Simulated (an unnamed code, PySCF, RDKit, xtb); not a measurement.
# Isomers of GeSi2N2H8, a sample narrowed down

Which of a sample of isomers of GeSi2N2H8 is the most stable in the gas at 298.15 K, and what are its properties? The sample is small against all isomers, and the most stable one of this formula need not be in it. One structure proposed beforehand is put among the starts (marked given), to see whether the search confirms or beats it.

Plan: many cheap relaxations first (GFN2-xTB), then density-functional screening, relaxation at PBE0-D4/def2-SVP, vibrations (at GFN2-xTB) and a final energy. The numbers are computed, not measured.

4 further runs of the same task are left out: 4 set aside as unsound or not needed.

## 1. Candidates

Isomers were drawn by moving bonds and hydrogen atoms under normal valences; this is a sample, not all of them. O–O, O–halogen and N–halogen bonds and N–N–N chains are not drawn. That gives 12 candidates.

```
label                      SMILES     spin
 c176         NN[SiH2][SiH2][GeH]  singlet
 c265    [SiH3]N([SiH3])[NH][GeH]  singlet
 c272   [NH2][Ge][NH][SiH2][SiH3]  singlet
 c515      N[SiH2][SiH2][NH][GeH]  singlet
 c569     [SiH3]N[N]([SiH3])[GeH]  singlet
 c579      [SiH3][SiH2]N[NH][GeH]  singlet
 c703    N[Si@H]([SiH3])[NH][GeH]  singlet
 c732      N[N]([SiH3])[Ge][SiH3]  singlet
 c775     N[SiH2][N]([SiH3])[GeH]  singlet
 c788         N[SiH2]N[SiH2][GeH]  singlet
 c880  [NH2][Ge][N]([SiH3])[SiH3]  singlet
 c934       N[SiH2][Ge][NH][SiH3]  singlet
```

Candidates are built by distance geometry, with a force field where one applies, in up to four conformers (letters a to d).

## 2. First filter: tight binding

All 72 starts are relaxed the same way. One of them, c772b (drawn by moving bonds of c934a, generation 1, embedded by distance geometry and UFF), in full:

start.xyz reads:

```xyz
13
c772b
Ge     2.318427    -1.997232     0.011617
N     -0.806670    -1.886591     1.297001
N      0.300593     0.713758     0.462228
Si     0.149535    -1.046688     0.058975
Si     0.936439     1.596575    -0.942751
H     -1.785468    -1.457082     1.223610
H     -0.912256    -2.870054     0.986836
H     -0.472025    -1.188223    -1.249916
H      2.131015    -3.481380    -0.342040
H     -0.686368     1.011141     0.686309
H      0.971518     3.017570    -0.645695
H      0.022167     1.355616    -2.055201
H      2.250365     1.127053    -1.248044
```

On the command line:

```bash
xtb start.xyz --gfn 2 --opt
```

The log of the run, cut to the lines that bear on the results:

```text
* xtb version 6.7.1
[...]
          :  # basis functions                  46          :
[...]
          :  # electrons                        30          :
[...]
          :  Hamiltonian                  GFN2-xTB          :
[...]
          :  net charge                          0          :
          :  unpaired electrons                  0          :
[...]
   *** convergence criteria satisfied after 19 iterations ***
[...]
   *** GEOMETRY OPTIMIZATION CONVERGED AFTER 36 ITERATIONS ***
[...]
   *** convergence criteria satisfied after 3 iterations ***
[...]
         ::                     SUMMARY                     ::
         :::::::::::::::::::::::::::::::::::::::::::::::::::::
         :: total energy             -15.352363109253 Eh    ::
         :: gradient norm              0.000470927254 Eh/a0 ::
         :: HOMO-LUMO gap              1.928910924545 eV    ::
         ::.................................................::
         :: SCC energy               -15.491708133580 Eh    ::
         :: -> isotropic ES            0.042513433062 Eh    ::
         :: -> anisotropic ES          0.004517316702 Eh    ::
         :: -> anisotropic XC          0.000963812074 Eh    ::
         :: -> dispersion             -0.011407227334 Eh    ::
         :: repulsion energy           0.139345024326 Eh    ::
         :: add. restraining           0.000000000000 Eh    ::
         :: total charge               0.000000000000 e     ::
         :::::::::::::::::::::::::::::::::::::::::::::::::::::
[...]
        15        2.0000           -0.3333787              -9.0717 (HOMO)
        16                         -0.2624925              -7.1428 (LUMO)
[...]
          | TOTAL ENERGY              -15.352363109253 Eh   |
          | GRADIENT NORM               0.000470927254 Eh/α |
          | HOMO-LUMO GAP               1.928910924545 eV   |
           -------------------------------------------------
[...]
```

## 3. Distinct minima at GFN2-xTB

72 of the 72 relaxations converged; 13 ended on a minimum already found. 59 distinct structures remain, the lowest 22 here:

```
label  start                    SMILES after     spin  energy (kcal/mol)           note
c982a  drawn        [SiH3][NH][Ge][NH][SiH3]  singlet                0.0               
c880a  given      [NH2][Ge][N]([SiH3])[SiH3]  singlet                4.2               
c813b  drawn          [SiH3]N[SiH2][NH][GeH]  singlet                4.7               
c813a  drawn          [SiH3]N[SiH2][NH][GeH]  singlet                4.8               
c775b  drawn         N[SiH2][N]([SiH3])[GeH]  singlet               10.0               
c775c  drawn         N[SiH2][N]([SiH3])[GeH]  singlet               11.2               
c775d  drawn         N[SiH2][N]([SiH3])[GeH]  singlet               11.8               
c788d  drawn  [NH]1[SiH2][NH2][GeH][SiH2]1 ‡  singlet               18.7  bonds changed
c343a  drawn          [NH2][Ge][SiH2]N[SiH3]  singlet               26.9               
c272c  drawn       [NH2][Ge][NH][SiH2][SiH3]  singlet               27.3               
c272d  drawn       [NH2][Ge][NH][SiH2][SiH3]  singlet               27.6               
c272b  drawn       [NH2][Ge][NH][SiH2][SiH3]  singlet               28.1               
c343b  drawn          [NH2][Ge][SiH2]N[SiH3]  singlet               28.3               
c272a  drawn       [NH2][Ge][NH][SiH2][SiH3]  singlet               29.0               
c789b  drawn           N[SiH2][NH][Ge][SiH3]  singlet               29.6               
c934a  drawn           N[SiH2][Ge][NH][SiH3]  singlet               30.4               
c934c  drawn           N[SiH2][Ge][NH][SiH3]  singlet               30.5               
c789a  drawn           N[SiH2][NH][Ge][SiH3]  singlet               30.8               
c934d  drawn           N[SiH2][Ge][NH][SiH3]  singlet               31.2               
c934b  drawn           N[SiH2][Ge][NH][SiH3]  singlet               31.5               
c515c  drawn          N[SiH2][SiH2][NH][GeH]  singlet               32.1               
c788a  drawn             N[SiH2]N[SiH2][GeH]  singlet               32.2
```

‡ marks the bonded skeleton alone, with all bonds drawn single: no Lewis structure was assigned that passes a check against the bond lengths.

## 4. Single points on the low minima

A choice of the minima (the low ones first, few conformers of a pattern, up to a cap) and the lowest that fell apart get a single point at r2SCAN-D4/def2-SVP on the tight-binding geometry, and one at HF/STO-3G for comparison. The lowest singlets are also tried as triplets at the same geometry (label ending in t). Within 30 kcal/mol but not screened, among others: c775d, c272b, c343b, c272a, c789b. The first, c880a:

input.yaml reads:

```yaml
crystal:
  periodic: [false, false, false]
  atoms:
    - {symbol: Ge, position_ang: [-0.062675, 1.933723, 0.011955]}
    - {symbol: N, position_ang: [-1.448600, 1.734130, -1.143288]}
    - {symbol: "N", position_ang: [0.372742, 0.107280, 0.261419]}
    - {symbol: Si, position_ang: [0.981059, -0.323360, 1.828014]}
    - {symbol: Si, position_ang: [0.166951, -1.140369, -0.921790]}
    - {symbol: H, position_ang: [-1.950487, 2.510843, -1.547192]}
    - {symbol: H, position_ang: [-1.827347, 0.864952, -1.487254]}
    - {symbol: H, position_ang: [0.027382, -1.205010, 2.513095]}
    - {symbol: H, position_ang: [1.129399, 0.933353, 2.577399]}
    - {symbol: H, position_ang: [2.276144, -0.998932, 1.697812]}
    - {symbol: H, position_ang: [0.188467, -0.514118, -2.248579]}
    - {symbol: H, position_ang: [-1.107899, -1.846323, -0.716802]}
    - {symbol: H, position_ang: [1.275363, -2.090968, -0.810088]}
basis:
  gaussian:
    orbitals: def2-SVP
hamiltonian:
  xc: {name: r2SCAN}
  dispersion: d4
output: {orbitals: {seedname: orbitals}}
scf:
  lower_state_search: off
```

On the command line:

```bash
dft run input.yaml --threads 2 --pin off --max-ram 6090MiB --events-out events.jsonl --progress --plain --runs-dir runs
```

The log of the run, cut to the lines that bear on the results:

```text
Warning: RAYON_NUM_THREADS=2 ignored (pool sized by the plan → 2); use --threads N
Functional definition: r2SCAN
  name "r2SCAN"
[...]
1551 factors; their error is unknown
[...]
mean field -75367.58215672 eV, -2769.7075582773 hartree, gradient 9.7e-6 eV, S^2 0.000000; 0 other end points of the search recorded, 0 dependent functions left out
reference -75367.58216879 eV, -2769.7075587212 hartree; 41, 41 occupied and 95, 95 virtual orbitals, 1551 factors
Total energy: -75367.67929542 eV, -2769.7111280588 hartree
Checks for a lower state left out: stability, starts, cluster_reference, orbital_swaps, neighbouring_geometries, increment
```

Wall time 3.9 s (2 threads of Arm Neoverse V1, shared host); peak memory 0.19 GiB.

Relative energies in kcal/mol, each column from its lowest structure that stays in one piece:

```
 label                          SMILES     spin  GFN2-xTB  HF/STO-3G  r2SCAN-D4/def2-SVP
 c788d  [NH]1[SiH2][NH2][GeH][SiH2]1 ‡  singlet      18.7       13.6                 0.0
 c982a        [SiH3][NH][Ge][NH][SiH3]  singlet       0.0        0.0                 0.9
 c880a      [NH2][Ge][N]([SiH3])[SiH3]  singlet       4.2        7.2                 1.8
 c813a          [SiH3]N[SiH2][NH][GeH]  singlet       4.8       16.1                 5.0
 c813b          [SiH3]N[SiH2][NH][GeH]  singlet       4.7       21.1                 5.7
 c775c         N[SiH2][N]([SiH3])[GeH]  singlet      11.2       24.4                 7.5
 c775b         N[SiH2][N]([SiH3])[GeH]  singlet      10.0       27.4                 8.2
 c272c       [NH2][Ge][NH][SiH2][SiH3]  singlet      27.3        8.1                12.2
 c272d       [NH2][Ge][NH][SiH2][SiH3]  singlet      27.6        8.3                12.2
 c343a          [NH2][Ge][SiH2]N[SiH3]  singlet      26.9       24.3                17.8
c788dt  [NH]1[SiH2][NH2][GeH][SiH2]1 ‡  triplet         –          –                67.7
c880at      [NH2][Ge][N]([SiH3])[SiH3]  triplet         –          –                77.3
c982at        [SiH3][NH][Ge][NH][SiH3]  triplet         –          –                78.9
```

‡ marks the bonded skeleton alone, with all bonds drawn single: no Lewis structure was assigned that passes a check against the bond lengths.

Measured from c788d, GFN2-xTB misplaces c813b by 20 kcal/mol against r2SCAN-D4/def2-SVP, so minima dropped on its energies alone could hide the lowest isomer.

## 5. Third filter: density-functional geometries

4 candidates are relaxed at PBE0-D4/def2-SVP (chosen among the lowest in one piece). The first, c880a:

Changes to input.yaml since step 4:

```diff
@@ -1 +1,4 @@
+basis:
+  gaussian:
+    orbitals: def2-SVP
 crystal:
@@ -16,10 +19,8 @@
     - {symbol: H, position_ang: [1.275363, -2.090968, -0.810088]}
-basis:
-  gaussian:
-    orbitals: def2-SVP
 hamiltonian:
-  xc: {name: r2SCAN}
+  xc: {name: PBE0}
   dispersion: d4
-output: {orbitals: {seedname: orbitals}}
 scf:
-  lower_state_search: off
+  lower_state_search: "off"
+relax:
+  f_tol: 0.006
```

On the command line:

```bash
dft run input.yaml --threads 2 --pin off --max-ram 6090MiB --events-out events.jsonl --progress --plain --runs-dir runs
```

The log of the run, cut to the lines that bear on the results:

```text
Warning: RAYON_NUM_THREADS=2 ignored (pool sized by the plan → 2); use --threads N
[...]
Functional definition: PBE0
  name "PBE0"
[...]
1433 factors; integrals over basis functions are off by at most 5.0e-4 eV
[...]
mean field -75353.45607196 eV, -2769.1884342376 hartree, gradient 2.3e-6 eV, S^2 0.000000; 0 other end points of the search recorded, 0 dependent functions left out
[...]
Atom 9 at     2.562756    -0.589888     1.464976 Å, force    -0.002809    -0.001281     0.000528 eV/Å
Atom 10 at     0.379020    -0.611259    -2.173717 Å, force     0.001784     0.000092     0.002545 eV/Å
Atom 11 at    -1.457459    -1.565066    -0.941668 Å, force     0.002363     0.000330     0.002869 eV/Å
Atom 12 at     0.814102    -2.311542    -0.494750 Å, force    -0.002537     0.002306    -0.000346 eV/Å
Dipole moment:    -0.188441     0.108885    -0.303040 e Å
Checks for a lower state left out: stability, starts, cluster_reference, orbital_swaps, neighbouring_geometries, increment
```

It took 76 s on 2 threads of Arm Neoverse V1, shared host; peak memory 0.33 GiB.

Energy change by step (eV): 0.0000, -0.0889, -0.0945, -0.1101, -0.1085, -0.1236, -0.1323, -0.1385, -0.1436, -0.1474, -0.1492, -0.1499, -0.1504, -0.1502, -0.1507, -0.1508, -0.1508, -0.1509.

After the run. Bond lengths: Ge1–N2 1.822 Å, Ge1–N3 1.884 Å, N3–Si4 1.754 Å, N3–Si5 1.751 Å, N2–H6 1.015 Å, N2–H7 1.016 Å, Si4–H8 1.497 Å, Si4–H9 1.495 Å, Si4–H10 1.497 Å, Si5–H11 1.498 Å, Si5–H12 1.497 Å, Si5–H13 1.496 Å. Some angles: N2–Ge1–N3 99.0°, Ge1–N3–Si4 117.1°, Ge1–N3–Si5 124.1°, Si4–N3–Si5 118.7°, Ge1–N2–H6 118.7°, Ge1–N2–H7 130.1°, N3–Si4–H8 111.7°, N3–Si4–H9 107.9°, N3–Si4–H10 111.8°, N3–Si5–H11 111.4°.

## 6. Ranking at PBE0-D4/def2-SVP

```
label     spin  r2SCAN-D4/def2-SVP (kcal/mol)  PBE0-D4/def2-SVP, relaxed (kcal/mol)     time
c788d  singlet                            0.0                                   0.0     78 s
c880a  singlet                            1.8                                   5.7     76 s
c982a  singlet                            0.9                                   5.7     96 s
c813a  singlet                            5.0                                   7.3  2.5 min
```

c788d: Bond lengths: Ge1–N2 2.213 Å, N2–Si4 1.806 Å, N3–Si4 1.705 Å, Ge1–Si5 2.475 Å, N3–Si5 1.785 Å, N2–H6 1.020 Å, N2–H7 1.020 Å, Si4–H8 1.493 Å, Si4–H9 1.494 Å, N3–H10 1.016 Å, Si5–H11 1.503 Å, Si5–H12 1.504 Å, Ge1–H13 1.597 Å. Some angles: Ge1–N2–Si4 111.1°, N2–Ge1–Si5 85.9°, N2–Si4–N3 103.3°, Si4–N3–Si5 120.9°, Ge1–Si5–N3 101.6°, Ge1–N2–H6 105.2°, Ge1–N2–H7 105.0°, Si4–N2–H6 113.6°, Si4–N2–H7 113.4°, N2–Ge1–H13 87.4°.

c880a: Bond lengths: Ge1–N2 1.822 Å, Ge1–N3 1.884 Å, N3–Si4 1.754 Å, N3–Si5 1.751 Å, N2–H6 1.015 Å, N2–H7 1.016 Å, Si4–H8 1.497 Å, Si4–H9 1.495 Å, Si4–H10 1.497 Å, Si5–H11 1.498 Å, Si5–H12 1.497 Å, Si5–H13 1.496 Å. Some angles: N2–Ge1–N3 99.0°, Ge1–N3–Si4 117.1°, Ge1–N3–Si5 124.1°, Si4–N3–Si5 118.7°, Ge1–N2–H6 118.7°, Ge1–N2–H7 130.1°, N3–Si4–H8 111.7°, N3–Si4–H9 107.9°, N3–Si4–H10 111.8°, N3–Si5–H11 111.4°.

c982a: Bond lengths: Ge1–N2 1.845 Å, Ge1–N3 1.857 Å, N2–Si4 1.744 Å, N3–Si5 1.744 Å, Si4–H6 1.494 Å, Si4–H7 1.497 Å, Si4–H8 1.497 Å, N2–H9 1.020 Å, N3–H10 1.019 Å, Si5–H11 1.497 Å, Si5–H12 1.496 Å, Si5–H13 1.496 Å. Some angles: Ge1–N2–Si4 125.3°, N2–Ge1–N3 98.9°, Ge1–N3–Si5 135.3°, Ge1–N2–H9 118.4°, Si4–N2–H9 116.3°, Ge1–N3–H10 110.6°, Si5–N3–H10 114.0°, N2–Si4–H6 106.9°, N2–Si4–H7 112.3°, N2–Si4–H8 112.2°.

c813a: Bond lengths: Ge1–N3 1.837 Å, N2–Si4 1.741 Å, N2–Si5 1.740 Å, N3–Si5 1.754 Å, Si4–H6 1.493 Å, Si4–H7 1.496 Å, Si4–H8 1.498 Å, N2–H9 1.016 Å, Si5–H10 1.496 Å, Si5–H11 1.488 Å, N3–H12 1.020 Å, Ge1–H13 1.601 Å. Some angles: Ge1–N3–Si5 131.8°, Si4–N2–Si5 126.4°, N2–Si5–N3 112.1°, Ge1–N3–H12 113.3°, Si5–N3–H12 114.9°, N3–Ge1–H13 93.4°, N2–Si4–H6 106.9°, N2–Si4–H7 111.2°, N2–Si4–H8 113.2°, Si4–N2–H9 117.3°.

## 7. Harmonic analysis of the finalists

The lowest few in one piece go on as finalists. In this search the thermal terms come from GFN2-xTB at its own nearest minimum. The first, c880a:

start.xyz reads:

```xyz
13
c880a
Ge    -0.609988     1.804651     0.356385
N     -1.391379     1.705467    -1.286627
N      0.177612     0.093881     0.412469
Si     1.139908    -0.297993     1.825345
Si    -0.031964    -1.123908    -0.827618
H     -1.928114     2.499342    -1.619906
H     -1.341128     0.975689    -1.991730
H      0.602155    -1.494341     2.546513
H      1.104978     0.880168     2.745028
H      2.562756    -0.589888     1.464976
H      0.379020    -0.611259    -2.173717
H     -1.457459    -1.565066    -0.941668
H      0.814102    -2.311542    -0.494750
```

On the command line:

```bash
xtb start.xyz --gfn 2 --ohess tight
```

The log of the run, cut to the lines that bear on the results:

```text
[...]
         ::                     SUMMARY                     ::
         :::::::::::::::::::::::::::::::::::::::::::::::::::::
         :: total energy             -15.398311605347 Eh    ::
         :: gradient norm              0.000124984048 Eh/a0 ::
         :: HOMO-LUMO gap              3.907773635401 eV    ::
         ::.................................................::
         :: SCC energy               -15.529868958088 Eh    ::
         :: -> isotropic ES            0.042311814329 Eh    ::
         :: -> anisotropic ES          0.004302730288 Eh    ::
         :: -> anisotropic XC          0.004556895904 Eh    ::
         :: -> dispersion             -0.011931550131 Eh    ::
         :: repulsion energy           0.131557352741 Eh    ::
         :: add. restraining           0.000000000000 Eh    ::
         :: total charge               0.000000000000 e     ::
         :::::::::::::::::::::::::::::::::::::::::::::::::::::
[...]
          | TOTAL ENERGY              -15.398311605345 Eh   |
          | TOTAL ENTHALPY            -15.311357451927 Eh   |
          | TOTAL FREE ENERGY         -15.355826843864 Eh   |
          | GRADIENT NORM               0.000124961624 Eh/α |
[...]
```

## 8. Thermal terms of the finalists

As xtb prints them, at 298.15 K, with its own treatment of low modes:

```
label                          SMILES     spin  lowest mode (cm⁻¹)  zero-point (kcal/mol)  G − E (kcal/mol)
c788d  [NH]1[SiH2][NH2][GeH][SiH2]1 ‡  singlet                  61                   50.7              29.5
c880a      [NH2][Ge][N]([SiH3])[SiH3]  singlet                 25i                   48.1              26.7
c982a        [SiH3][NH][Ge][NH][SiH3]  singlet                  57                   48.4              25.4
c813a          [SiH3]N[SiH2][NH][GeH]  singlet                  27                   47.8              25.3
```

‡ marks the bonded skeleton alone, with all bonds drawn single: no Lewis structure was assigned that passes a check against the bond lengths.

c880a keeps an imaginary mode, a small one that points to a nearly free motion; the harmonic terms are rough for it.

## 9. Energies at the top level

Each finalist gets a single point at CCSD(T)/def2-SVP + MP2/def2-TZVPP - MP2/def2-SVP.

c788d, CCSD(T)/def2-SVP:

input.yaml reads:

```yaml
crystal:
  periodic: [false, false, false]
  atoms:
    - symbol: Ge
      position_ang: [-2.406223, -1.931933, -1.543508]
    - symbol: N
      position_ang: [-0.620181, -0.627732, -1.471872]
    - symbol: N
      position_ang: [0.414278, -2.661262, 0.069937]
    - symbol: Si
      position_ang: [0.877625, -1.593022, -1.175734]
    - symbol: Si
      position_ang: [-1.242616, -3.320698, 0.142983]
    - symbol: H
      position_ang: [-0.616477, -0.130048, -2.362627]
    - symbol: H
      position_ang: [-0.817784, 0.050846, -0.735841]
    - symbol: H
      position_ang: [1.166473, -2.153977, -2.529023]
    - symbol: H
      position_ang: [2.014573, -0.718867, -0.758359]
    - symbol: H
      position_ang: [1.116582, -2.989494, 0.726621]
    - symbol: H
      position_ang: [-1.682408, -3.257155, 1.579145]
    - symbol: H
      position_ang: [-1.205791, -4.788500, -0.182046]
    - symbol: H
      position_ang: [-3.025153, -1.025171, -0.383403]
basis:
  gaussian:
    orbitals: def2-SVP
magnetization:
  spin_polarized: false
correlation:
  method: ccsd_t
  frozen_orbitals: {H: 0, Ge: 9, "N": 1, Si: 5}
```

On the command line:

```bash
dft run input.yaml --threads 2 --pin off --max-ram 6090MiB --events-out events.jsonl --progress --plain --runs-dir runs
```

The log of the run, cut to the lines that bear on the results:

```text
Warning: RAYON_NUM_THREADS=2 ignored (pool sized by the plan → 2); use --threads N
Functional definition: HF
  name "HF"
[...]
1347 factors; integrals over basis functions are off by at most 1.2e-3 eV
[...]
mean field -75275.40560204 eV, -2766.3201323723 hartree, gradient 2.0e-6 eV, S^2 0.000000; 0 other end points of the search recorded, 0 dependent functions left out
21 core orbitals not correlated: weight in the atoms' cores, before any rotation towards them, 1.000 or more for the frozen orbitals, at most 0.000 for the correlated occupied ones
reference -75275.40560204 eV, -2766.3201323723 hartree; 20, 20 occupied and 95, 95 virtual orbitals, 1347 factors
second order -20.65327247 eV of doubles, -0.00000000 eV of singles
cycle   1  -21.33184055 eV  change   -6.8e-1 eV  update   1.2e-1
[...]
cycle   9  -22.13679965 eV  change   -2.5e-6 eV  update   2.9e-5
perturbative correction -0.67041558 eV, -0.0246373181 hartree
Total energy: -75298.21281726 eV, -2767.1582820726 hartree
```

It took 34 s on 2 threads of Arm Neoverse V1, shared host; peak memory 0.87 GiB.

(Part 1 of 2 ends here.)
